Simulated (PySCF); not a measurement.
# GdH₂O₂+: ligand-field states, part 2 of 2

PySCF 2.14.0. Atoms count from 0. The steps go on from the part before.

## (5) Ligand-field states: state-averaged CASSCF (bond angle at 150°)

What the job is given:

```
{"job": {"kind": "lf", "basis": {"metal": "x2c-TZVPall", "ligand": "x2c-SVPall"}, "nevpt": false, "roots": {"8": 1, "6": 48, "4": 120, "2": 113}, "reuse": true}, "charge": 1, "metal": "Gd", "open_shell": "f7"}
Gd     0.000000     0.000000     0.000000
O      0.535238     0.000000     1.997535
H      0.675000     0.800000     2.519135
O      0.535238     0.000000    -1.997535
H      0.675000     0.800000    -2.519135
```

Level: state-averaged CASSCF of the metal f shell, state-interaction spin-orbit coupling.

The program printed:

```text
basis functions 142, electrons 81, active (7e, 7o)
start from the orbitals of the previous structure
stage 1: DIIS on the effective Fock matrix, level shift 0.30
cycle   1  E = -11417.0888584517  dE = -1.142e+04  max|g| = 2.002e+01
cycle   2  E = -11417.6383102384  dE = -5.495e-01  max|g| = 3.213e-01
cycle   3  E = -11417.6287672472  dE =  9.543e-03  max|g| = 3.531e-01
cycle   4  E = -11417.7585527908  dE = -1.298e-01  max|g| = 1.377e-01
cycle   5  E = -11417.6876110477  dE =  7.094e-02  max|g| = 2.869e-01
cycle   6  E = -11417.6747696960  dE =  1.284e-02  max|g| = 2.882e-01
cycle   7  E = -11417.6996857129  dE = -2.492e-02  max|g| = 3.054e-01
cycle   8  E = -11417.7537854896  dE = -5.410e-02  max|g| = 1.228e-01
cycle   9  E = -11417.7757702151  dE = -2.198e-02  max|g| = 9.747e-02
cycle  10  E = -11417.7692816647  dE =  6.489e-03  max|g| = 1.092e-01
cycle  11  E = -11417.7703918899  dE = -1.110e-03  max|g| = 7.759e-02
cycle  12  E = -11417.7370017803  dE =  3.339e-02  max|g| = 1.610e-01
cycle  13  E = -11417.5032679624  dE =  2.337e-01  max|g| = 5.866e-01
cycle  14  E = -11416.6447668398  dE =  8.585e-01  max|g| = 1.210e+00
cycle  15  E = -11415.2782429540  dE =  1.367e+00  max|g| = 1.912e+00
stage 2: quasi-Newton rotations from the point of smallest gradient
cycle  17  E = -11417.7891469399  dE = -1.876e-02  max|g| = 6.231e-02
cycle  18  E = -11417.7913441473  dE = -2.197e-03  max|g| = 2.992e-02
cycle  19  E = -11417.7918073001  dE = -4.632e-04  max|g| = 2.074e-03
cycle  20  E = -11417.7918176778  dE = -1.038e-05  max|g| = 1.202e-03
cycle  21  E = -11417.7918195435  dE = -1.866e-06  max|g| = 4.528e-04
cycle  22  E = -11417.7918198321  dE = -2.886e-07  max|g| = 8.694e-05
cycle  23  E = -11417.7918198665  dE = -3.438e-08  max|g| = 4.234e-05
cycle  24  E = -11417.7918198706  dE = -4.105e-09  max|g| = 1.775e-05
cycle  25  E = -11417.7918198710  dE = -4.220e-10  max|g| = 4.379e-06
converged average energy = -11417.7918198710

 mult deg   label        CASSCF/cm-1   NEVPT2/cm-1
   8   1   8A''                0.0
   6   1   6A'             39721.3
   6   1   6A''            39848.1
   6   1   6A'             39891.5
   6   1   6A'             42526.0
   6   1   6A'             42526.0
   6   1   6A''            42541.3
   6   1   6A''            42541.4
   6   1   6A''            42561.5
   6   1   6A''            42561.5
   6   1   6A'             42609.2
   6   1   6A'             42611.0
   6   1   6A''            42703.1
   6   1   6A''            42709.7
   6   1   6A'             42913.2
   6   1   6A''            42945.1
   6   1   6A'             42946.9
   6   1   6A''            47603.1
   6   1   6A'             47864.1
   6   1   6A'             47996.9
   6   1   6A''            47999.1
   6   1   6A''            48012.5
   6   1   6A'             62032.4
   6   1   6A'             62033.7
   6   1   6A''            63088.2
   6   1   6A''            63132.8
   6   1   6A'             63564.3
   6   1   6A'             63726.2
   6   1   6A''            64209.0
   6   1   6A''            64209.9
   6   1   6A''            64247.0
   4   1   4A'             65226.4
   4   1   4A''            65295.2
   4   1   4A''            65306.6
   4   1   4A'             65329.0
   4   2   4N              65336.0
   4   1   4A'             65355.0
   4   1   4A'             65355.0
   4   1   4A''            65381.1
   4   1   4A''            65381.1
   4   1   4A'             65404.4
   4   1   4A'             65404.4
   4   1   4A''            65423.4
   4   1   4A''            65468.4
   4   1   4A''            65468.5
   6   1   6A''            65469.5
   4   1   4A'             65532.2
   4   1   4A'             65533.8
   4   1   4A''            65556.1
   4   1   4A''            65572.2
   4   1   4A'             65574.5
   4   1   4A'             65609.8
   4   1   4A''            65611.4
   4   1   4A'             65634.5
   4   1   4A''            65635.0
   4   1   4A'             65668.2
   4   1   4A''            65668.4
   6   1   6A'             65942.2
   6   1   6A'             66297.4
   6   1   6A''            66862.0

spin-orbit levels / cm-1
      0.00  x2  8A'' 0.98
      3.85  x2  8A'' 0.98
      6.39  x2  8A'' 0.98
      7.99  x2  8A'' 0.98
  38045.78  x2  6A' 0.45 6A' 0.39
  38397.48  x2  6A' 0.46 6A' 0.37 6A'' 0.03
  38764.48  x2  6A' 0.49 6A' 0.29 6A'' 0.06
  38954.37  x2  6A'' 0.85 6A'' 0.07
  38981.88  x2  6A'' 0.72 6A' 0.14 6A' 0.05
  39012.26  x2  6A'' 0.81 6A' 0.05
  39250.59  x2  6A' 0.57 6A' 0.23 6A'' 0.09
  39666.98  x2  6A' 0.50 6A' 0.38
  40082.36  x2  6A' 0.48 6A' 0.42 6A' 0.03
  41874.27  x2  6A'' 0.18 6A'' 0.18 6A' 0.14
  41941.26  x2  6A' 0.17 6A' 0.17 6A'' 0.13
  42111.81  x2  6A' 0.17 6A' 0.17 6A'' 0.12
  42222.12  x2  6A' 0.17 6A' 0.17 6A'' 0.15
  42313.13  x2  6A'' 0.14 6A'' 0.14 6A' 0.13
  42326.95  x2  6A'' 0.20 6A'' 0.13 6A' 0.13
  42454.57  x2  6A' 0.19 6A' 0.19 6A'' 0.15
  42462.70  x2  6A' 0.42 6A' 0.42 6A'' 0.03
  42466.44  x2  6A'' 0.33 6A'' 0.33 6A' 0.12
  42501.35  x2  6A'' 0.41 6A'' 0.41 6A'' 0.06
  42503.38  x2  6A' 0.22 6A' 0.22 6A'' 0.15
  42532.16  x2  6A' 0.19 6A' 0.19 6A'' 0.12
  42552.54  x2  6A' 0.31 6A' 0.31 6A'' 0.09
  42616.43  x2  6A'' 0.18 6A'' 0.17 6A'' 0.15
  42620.76  x2  6A'' 0.23 6A'' 0.23 6A' 0.13
  42639.73  x2  6A'' 0.16 6A'' 0.15 6A'' 0.12
  42697.65  x2  6A'' 0.19 6A' 0.18 6A'' 0.14
```

Run time: 20 s. Hardware: 1 thread of Arm Neoverse V2, shared host; peak memory 0.63 GiB.

Key values:

```
             quantity      value
spin-orbit constant ζ  1547 cm⁻¹
```

Powder susceptibility:

```
T (K)  χT (cm³ K/mol)  μ(eff)
    2           7.170    7.57
   20           7.836    7.92
  100           7.848    7.92
  300           7.848    7.92
```

## (6) Ligand-field states: state-averaged CASSCF (bond angle at 135°)

What the job is given:

```
{"job": {"kind": "lf", "basis": {"metal": "x2c-TZVPall", "ligand": "x2c-SVPall"}, "nevpt": false, "roots": {"8": 1, "6": 48, "4": 120, "2": 113}, "reuse": true}, "charge": 1, "metal": "Gd", "open_shell": "f7"}
Gd     0.000000     0.000000     0.000000
O      0.791389     0.000000     1.910583
H      0.998038     0.800000     2.409478
O      0.791389     0.000000    -1.910583
H      0.998038     0.800000    -2.409478
```

With the program's defaults for keys left out, this is: state-averaged CASSCF of the metal f shell, state-interaction spin-orbit coupling.

The program printed:

```text
basis functions 142, electrons 81, active (7e, 7o)
start from the orbitals of the previous structure
stage 1: DIIS on the effective Fock matrix, level shift 0.30
cycle   1  E = -11416.3744929306  dE = -1.142e+04  max|g| = 2.963e+01
cycle   2  E = -11417.6198003400  dE = -1.245e+00  max|g| = 4.208e-01
cycle   3  E = -11417.5141421979  dE =  1.057e-01  max|g| = 5.400e-01
cycle   4  E = -11417.7183649075  dE = -2.042e-01  max|g| = 2.002e-01
cycle   5  E = -11417.6845745446  dE =  3.379e-02  max|g| = 3.076e-01
cycle   6  E = -11417.7070158787  dE = -2.244e-02  max|g| = 2.817e-01
cycle   7  E = -11417.7442314388  dE = -3.722e-02  max|g| = 1.860e-01
cycle   8  E = -11417.7639899794  dE = -1.976e-02  max|g| = 1.238e-01
cycle   9  E = -11417.7016756393  dE =  6.231e-02  max|g| = 2.579e-01
cycle  10  E = -11417.6161217646  dE =  8.555e-02  max|g| = 3.971e-01
cycle  11  E = -11417.4157862213  dE =  2.003e-01  max|g| = 5.412e-01
cycle  12  E = -11417.0582358470  dE =  3.576e-01  max|g| = 9.272e-01
cycle  13  E = -11416.3507146623  dE =  7.075e-01  max|g| = 1.460e+00
cycle  14  E = -11415.0702676028  dE =  1.280e+00  max|g| = 2.060e+00
cycle  15  E = -11413.7413591437  dE =  1.329e+00  max|g| = 2.297e+00
stage 2: quasi-Newton rotations from the point of smallest gradient
cycle  17  E = -11417.7932758450  dE = -2.929e-02  max|g| = 8.589e-02
cycle  18  E = -11417.7973723324  dE = -4.096e-03  max|g| = 3.487e-02
cycle  19  E = -11417.7979745518  dE = -6.022e-04  max|g| = 2.168e-03
cycle  20  E = -11417.7979885490  dE = -1.400e-05  max|g| = 1.648e-03
cycle  21  E = -11417.7979912105  dE = -2.662e-06  max|g| = 4.711e-04
cycle  22  E = -11417.7979915865  dE = -3.759e-07  max|g| = 1.286e-04
cycle  23  E = -11417.7979916342  dE = -4.774e-08  max|g| = 3.218e-05
cycle  24  E = -11417.7979916403  dE = -6.070e-09  max|g| = 1.889e-05
cycle  25  E = -11417.7979916408  dE = -4.911e-10  max|g| = 5.613e-06
converged average energy = -11417.7979916408

 mult deg   label        CASSCF/cm-1   NEVPT2/cm-1
   8   1   8A''                0.0
   6   1   6A'             39824.1
   6   1   6A''            39874.3
   6   1   6A'             39983.4
   6   1   6A'             42579.3
   6   1   6A'             42579.3
   6   1   6A''            42583.7
   6   1   6A''            42583.8
   6   1   6A''            42604.1
   6   1   6A''            42604.9
   6   1   6A'             42664.8
   6   1   6A'             42669.8
   6   1   6A''            42746.4
   6   1   6A''            42756.8
   6   1   6A'             42880.4
   6   1   6A'             42907.3
   6   1   6A''            42926.4
   6   1   6A''            47669.8
   6   1   6A'             47817.9
   6   1   6A'             47998.1
   6   1   6A''            48066.4
   6   1   6A''            48092.0
   6   1   6A'             62678.0
   6   1   6A'             62682.4
   6   1   6A''            63215.8
   6   1   6A''            63278.7
   6   1   6A'             63749.1
   6   1   6A'             63930.9
   6   1   6A''            64312.3
   6   1   6A''            64347.7
   6   1   6A''            64386.3
   4   1   4A'             65343.5
   4   1   4A''            65363.9
   4   1   4A''            65374.0
   4   1   4A''            65407.7
   4   1   4A''            65407.7
   4   1   4A'             65411.6
   4   1   4A'             65411.6
   4   1   4A'             65421.1
   4   1   4A''            65456.8
   4   1   4A''            65456.8
   4   1   4A''            65457.2
   4   1   4A'             65500.1
   4   1   4A'             65500.1
   6   1   6A''            65509.8
   4   1   4A''            65551.8
   4   1   4A''            65551.8
   4   1   4A'             65576.0
   4   1   4A''            65583.7
   4   1   4A'             65588.1
   4   1   4A'             65609.5
   4   1   4A''            65612.8
   4   1   4A'             65649.8
   4   1   4A''            65651.0
   4   1   4A'             65683.0
   4   1   4A''            65683.1
   4   1   4A''            65714.2
   4   1   4A'             65714.2
   6   1   6A'             65790.5
   6   1   6A'             66206.6

spin-orbit levels / cm-1
      0.00  x2  8A'' 0.98
      3.02  x2  8A'' 0.98
      4.98  x2  8A'' 0.98
      6.32  x2  8A'' 0.98
  38206.26  x2  6A' 0.45 6A' 0.38
  38523.64  x2  6A' 0.44 6A' 0.36 6A'' 0.03
  38826.96  x2  6A' 0.31 6A' 0.29 6A'' 0.23
  38989.74  x2  6A'' 0.83 6A'' 0.06 6A' 0.04
  39009.28  x2  6A'' 0.53 6A' 0.30 6A' 0.04
  39031.14  x2  6A'' 0.76 6A' 0.11 6A' 0.04
  39340.56  x2  6A' 0.57 6A' 0.20 6A'' 0.12
  39708.26  x2  6A' 0.50 6A' 0.36 6A'' 0.05
  40063.16  x2  6A' 0.48 6A' 0.41 6A' 0.03
  41929.26  x2  6A'' 0.22 6A'' 0.22 6A' 0.14
  42005.40  x2  6A' 0.18 6A' 0.18 6A'' 0.12
  42152.26  x2  6A' 0.17 6A' 0.15 6A'' 0.12
  42271.55  x2  6A' 0.18 6A' 0.18 6A'' 0.14
  42318.75  x2  6A'' 0.17 6A'' 0.15 6A' 0.15
  42340.13  x2  6A'' 0.15 6A'' 0.15 6A'' 0.14
  42479.21  x2  6A' 0.20 6A' 0.19 6A'' 0.13
  42515.55  x2  6A' 0.41 6A' 0.41 6A'' 0.06
  42515.92  x2  6A'' 0.29 6A'' 0.29 6A'' 0.11
  42535.75  x2  6A'' 0.28 6A'' 0.27 6A'' 0.19
  42549.16  x2  6A'' 0.29 6A'' 0.29 6A'' 0.13
  42566.61  x2  6A' 0.25 6A' 0.24 6A' 0.21
  42604.88  x2  6A' 0.35 6A' 0.34 6A'' 0.06
  42630.14  x2  6A'' 0.20 6A'' 0.18 6A'' 0.17
  42635.72  x2  6A'' 0.15 6A'' 0.15 6A' 0.13
  42669.45  x2  6A'' 0.26 6A' 0.17 6A'' 0.17
  42697.64  x2  6A'' 0.15 6A'' 0.14 6A' 0.13
```

Wall time 20 s (1 thread of Arm Neoverse V2, shared host); peak memory 0.62 GiB.

From this job:

```
             quantity      value
spin-orbit constant ζ  1546 cm⁻¹
```

Powder susceptibility:

```
T (K)  χT (cm³ K/mol)  μ(eff)
    2           7.331    7.66
   20           7.841    7.92
  100           7.848    7.92
  300           7.848    7.92
```

## (7) Ligand-field states: state-averaged CASSCF (bond angle at 120°)

What the job is given:

```
{"job": {"kind": "lf", "basis": {"metal": "x2c-TZVPall", "ligand": "x2c-SVPall"}, "nevpt": false, "roots": {"8": 1, "6": 48, "4": 120, "2": 113}, "reuse": true}, "charge": 1, "metal": "Gd", "open_shell": "f7"}
Gd     0.000000     0.000000     0.000000
O      1.034000     0.000000     1.790941
H      1.304000     0.800000     2.258594
O      1.034000     0.000000    -1.790941
H      1.304000     0.800000    -2.258594
```

Method: state-averaged CASSCF of the metal f shell, state-interaction spin-orbit coupling.

The program printed:

```text
basis functions 142, electrons 81, active (7e, 7o)
start from the orbitals of the previous structure
stage 1: DIIS on the effective Fock matrix, level shift 0.30
cycle   1  E = -11416.3708557020  dE = -1.142e+04  max|g| = 2.975e+01
cycle   2  E = -11417.6214812125  dE = -1.251e+00  max|g| = 3.504e-01
cycle   3  E = -11417.5334046398  dE =  8.808e-02  max|g| = 4.996e-01
cycle   4  E = -11417.7393586091  dE = -2.060e-01  max|g| = 2.164e-01
cycle   5  E = -11417.6241608756  dE =  1.152e-01  max|g| = 4.324e-01
cycle   6  E = -11417.6291689307  dE = -5.008e-03  max|g| = 3.845e-01
cycle   7  E = -11417.6957737197  dE = -6.660e-02  max|g| = 2.581e-01
cycle   8  E = -11417.7780319496  dE = -8.226e-02  max|g| = 1.393e-01
cycle   9  E = -11417.7331937649  dE =  4.484e-02  max|g| = 1.947e-01
cycle  10  E = -11417.7389489426  dE = -5.755e-03  max|g| = 1.494e-01
cycle  11  E = -11417.7103416517  dE =  2.861e-02  max|g| = 2.938e-01
cycle  12  E = -11417.5453118872  dE =  1.650e-01  max|g| = 6.148e-01
cycle  13  E = -11417.2703532059  dE =  2.750e-01  max|g| = 5.595e-01
cycle  14  E = -11417.0206949553  dE =  2.497e-01  max|g| = 5.067e-01
cycle  15  E = -11416.8312890599  dE =  1.894e-01  max|g| = 6.738e-01
stage 2: quasi-Newton rotations from the point of smallest gradient
cycle  17  E = -11417.7859399127  dE = -7.908e-03  max|g| = 1.625e-01
cycle  18  E = -11417.8011151197  dE = -1.518e-02  max|g| = 1.076e-02
cycle  19  E = -11417.8012063170  dE = -9.120e-05  max|g| = 1.631e-03
cycle  20  E = -11417.8012135735  dE = -7.257e-06  max|g| = 3.748e-04
cycle  21  E = -11417.8012140799  dE = -5.063e-07  max|g| = 2.201e-04
cycle  22  E = -11417.8012141654  dE = -8.550e-08  max|g| = 8.610e-05
cycle  23  E = -11417.8012141756  dE = -1.020e-08  max|g| = 3.184e-05
cycle  24  E = -11417.8012141773  dE = -1.695e-09  max|g| = 9.789e-06
converged average energy = -11417.8012141773

 mult deg   label        CASSCF/cm-1   NEVPT2/cm-1
   8   1   8A''                0.0
   6   1   6A'             39891.0
   6   1   6A''            39894.7
   6   1   6A'             40030.0
   6   1   6A''            42616.3
   6   1   6A''            42616.4
   6   1   6A'             42626.7
   6   1   6A'             42627.2
   6   1   6A''            42646.7
   6   1   6A''            42649.7
   6   1   6A'             42697.3
   6   1   6A'             42712.2
   6   1   6A''            42761.5
   6   1   6A''            42774.5
   6   1   6A'             42833.4
   6   1   6A'             42889.7
   6   1   6A''            42895.7
   6   1   6A''            47729.0
   6   1   6A'             47777.4
   6   1   6A'             48002.2
   6   1   6A''            48095.9
   6   1   6A''            48133.2
   6   1   6A'             63291.7
   6   1   6A'             63301.6
   6   1   6A''            63385.1
   6   1   6A''            63457.9
   6   1   6A'             63894.6
   6   1   6A'             64114.9
   6   1   6A''            64356.3
   6   1   6A''            64450.4
   6   1   6A''            64530.7
   4   1   4A''            65399.7
   4   1   4A''            65415.6
   4   1   4A'             65419.1
   4   1   4A'             65457.3
   4   1   4A'             65460.8
   4   1   4A'             65460.8
   4   1   4A''            65468.2
   4   1   4A''            65468.2
   4   1   4A''            65474.5
   4   1   4A''            65509.2
   4   1   4A''            65509.2
   4   1   4A'             65555.5
   4   1   4A'             65555.6
   6   1   6A''            65570.0
   4   1   4A'             65585.9
   4   1   4A''            65586.0
   4   1   4A''            65593.2
   4   1   4A''            65599.6
   4   1   4A'             65609.0
   4   1   4A''            65626.5
   4   1   4A'             65630.0
   4   1   4A'             65662.6
   4   1   4A''            65663.3
   6   1   6A'             65673.2
   4   1   4A'             65698.7
   4   1   4A''            65698.9
   4   1   4A''            65735.6
   4   1   4A'             65735.6
   6   1   6A'             66127.0

spin-orbit levels / cm-1
      0.00  x2  8A'' 0.98
      2.20  x2  8A'' 0.98
      3.60  x2  8A'' 0.98
      4.74  x2  8A'' 0.98
  38349.76  x2  6A' 0.44 6A' 0.38
  38610.51  x2  6A' 0.38 6A' 0.36 6A'' 0.09
  38824.02  x2  6A'' 0.37 6A' 0.28 6A' 0.16
  39007.36  x2  6A'' 0.55 6A' 0.27 6A' 0.03
  39026.02  x2  6A'' 0.80 6A' 0.07 6A'' 0.06
  39077.54  x2  6A'' 0.47 6A' 0.41
  39394.96  x2  6A' 0.57 6A' 0.17 6A'' 0.15
  39723.69  x2  6A' 0.50 6A' 0.31 6A'' 0.11
  40001.02  x2  6A' 0.49 6A' 0.39 6A'' 0.03
  41979.57  x2  6A'' 0.27 6A'' 0.27 6A' 0.13
  42058.35  x2  6A' 0.18 6A' 0.18 6A'' 0.15
  42166.83  x2  6A' 0.16 6A'' 0.15 6A' 0.14
  42292.82  x2  6A'' 0.18 6A'' 0.18 6A' 0.16
  42298.80  x2  6A' 0.17 6A'' 0.17 6A'' 0.13
  42377.81  x2  6A'' 0.15 6A'' 0.15 6A'' 0.14
  42477.33  x2  6A'' 0.15 6A' 0.15 6A' 0.15
  42555.95  x2  6A' 0.35 6A' 0.33 6A'' 0.08
  42558.53  x2  6A'' 0.44 6A'' 0.44
  42564.23  x2  6A' 0.25 6A' 0.22 6A'' 0.15
  42571.89  x2  6A'' 0.39 6A'' 0.23 6A' 0.10
  42579.30  x2  6A'' 0.20 6A'' 0.14 6A' 0.13
  42605.10  x2  6A' 0.20 6A' 0.19 6A'' 0.18
  42636.11  x2  6A' 0.23 6A' 0.23 6A'' 0.15
  42644.44  x2  6A'' 0.20 6A'' 0.20 6A' 0.13
  42678.45  x2  6A'' 0.13 6A' 0.12 6A' 0.11
  42688.41  x2  6A' 0.23 6A'' 0.23 6A' 0.16
```

It took 20 s on 1 thread of Arm Neoverse V2, shared host; peak memory 0.63 GiB.

In short:

```
             quantity      value
spin-orbit constant ζ  1546 cm⁻¹
```

Powder susceptibility:

```
T (K)  χT (cm³ K/mol)  μ(eff)
    2           7.509    7.75
   20           7.844    7.92
  100           7.848    7.92
  300           7.848    7.92
```

## (8) The runs side by side

From the CASSCF states (cm⁻¹; the spread is that of the fitted one-electron ligand-field levels):

```
step            setting  ground state    next state  orbital spread     ζ  μ(eff), 300 K
   2           as given           8Au  6Au at 39524            5421  1548           7.92
   3  bond angle at 170          8A''  6A' at 39596            5200  1548           7.92
   4  bond angle at 160          8A''  6A' at 39649            4860  1547           7.92
   5  bond angle at 150          8A''  6A' at 39721            4365  1547           7.92
   6  bond angle at 135          8A''  6A' at 39824            3492  1546           7.92
   7  bond angle at 120          8A''  6A' at 39891            2702  1546           7.92
```

## (9) What came out

What follows sums up all 2 parts.

| quantity | value |
| --- | --- |
| spin-orbit constant ζ (step 2, state-averaged CASSCF) | 1548 cm⁻¹ |
| ground multiplicity, μ(eff) at 300 K (step 2, 2 donors at 2.07 Å) | 8, 7.92 μB |
| ground multiplicity, μ(eff) at 300 K (step 3, 2 donors at 2.07 Å) | 8, 7.92 μB |
| ground multiplicity, μ(eff) at 300 K (step 4, 2 donors at 2.07 Å) | 8, 7.92 μB |
| ground multiplicity, μ(eff) at 300 K (step 5, 2 donors at 2.07 Å) | 8, 7.92 μB |
| ground multiplicity, μ(eff) at 300 K (step 6, 2 donors at 2.07 Å) | 8, 7.92 μB |
| ground multiplicity, μ(eff) at 300 K (step 7, 2 donors at 2.07 Å) | 8, 7.92 μB |

In step 2, χT goes from 7.01 at 2 K to 7.85 cm³ K/mol at 300 K, as higher levels fill or mix in. The spread of the ligand-field levels runs from 2702 cm⁻¹ (bond angle at 120) to 5421 cm⁻¹ (as given); μ(eff) at 300 K: 7.92 μB.
